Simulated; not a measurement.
# Zn2W: one candidate structure, part 3 of 3

Where does Zn2W go from the start given, ZrH2 type (I4/mmm, No. 139)?

DFT PBE, scalar-relativistic, plane waves, PAW.

## Step 5: Variant: hubbard.sites [{species: W, l: d, u_eff: 8.0}], hubbard.double_counting amf


Input file input.yaml:

```yaml
crystal:
  lattice:
    - [-2.1284372314, 2.1284372314, 3.0094880141]
    - [2.1284372314, -2.1284372314, 3.0094880141]
    - [2.1284372314, 2.1284372314, -3.0094880141]
  atoms:
    - { symbol: Zn, position: [0.75, 0.25, 0.5] }
    - { symbol: Zn, position: [0.25, 0.75, 0.5] }
    - { symbol: W, position: [0.0, 0.0, 0.0] }
basis:
  ecutwfc: 420
kpoints:
  mp_grid: { grid: [14, 14, 14] }
hamiltonian:
  xc: pbe
  hubbard: { sites: [{ species: W, l: d, u_eff: 8.0 }], double_counting: amf }
scf:
  occupations: { method: gaussian, width: 0.1 }
output:
  forces: true
  eigenvalues: true
  stress: true
```

Command:

```bash
> dft run input.yaml --threads 1 --pin off --max-ram 2560MiB --backend cpu --events-out ev --progress --plain --runs-dir out
```

What it wrote (excerpt; [...] marks lines left out):

```text
Warning: RAYON_NUM_THREADS=1 ignored (pool sized by the plan → 1); use --threads N
Zn: projections on atomic orbitals take those of the free atom [Ar] 3d10 4s2, of charge +0.00 (hamiltonian.pseudopotentials.projection_atoms); the dataset's partial waves leave at most 6.8e-7 of an orbital's norm unspanned inside its sphere
[...]
--- Forces (eV/Å), atoms counted from 1 ---
  atom   1  Zn     0.00000000    -0.00000000     0.00000000
  atom   2  Zn     0.00000000     0.00000000     0.00000000
  atom   3  W     -0.00000000    -0.00000000     0.00000000
[...]
--- Stress (GPa, compression-positive) ---
       14.727229       0.000000       0.000000
        0.000000      14.727229       0.000000
        0.000000       0.000000      14.722466
  P = ⅓ Tr σ = 14.7256 GPa (147.256 kbar)
--- Band table (eV; the first three rows and the last of 244) ---
[... band rows left out ...]
[...]
Occupation matrices written to <dir>
```

It took 25 s on 1 thread of Arm Neoverse V2, shared host; peak memory 0.68 GiB.

```tsv
run	ending	energy change	pressure (GPa)	gap (eV)	force (eV/Å)	cycles	time
step 4	converged	0	0.0	0.00	0.00	-	2 min
variant	converged	-1.12 eV/atom (U changed: no physical gain or loss)	14.7	0.00	0.00	12	25 s
```

Changing the Hubbard U moves the energy by -1.12 eV/atom, and the pressure goes from 0.0 to 14.7 GPa. The U term adds an energy of its own, so the shift says nothing about which run is better.

## Step 6: Results

What follows sums up all 3 parts. Changes of volume or cell count from the first structure of part 1.

Formation energies count from the elements, computed with the same settings in runs not shown here.

```
                          quantity                                                                      value
               cell (conventional)  a = 6.020 Å, b = 6.020 Å, c = 6.020 Å, α = 90.00°, β = 90.00°, γ = 90.00°
                       space group                                                            Fm-3m (No. 225)
                            volume                                                              18.18 Å³/atom
                   gap on the mesh                                                               none (metal)
formation energy from the elements                                                             +1.123 eV/atom
```

**Reading.** The structure ended in another space group than at the start: I4/mmm to Fm-3m. The formation energy of +1.12 eV/atom is positive, so the elements lie lower than this structure; another structure of the compound can lie lower. Spin-orbit coupling is left out for W.
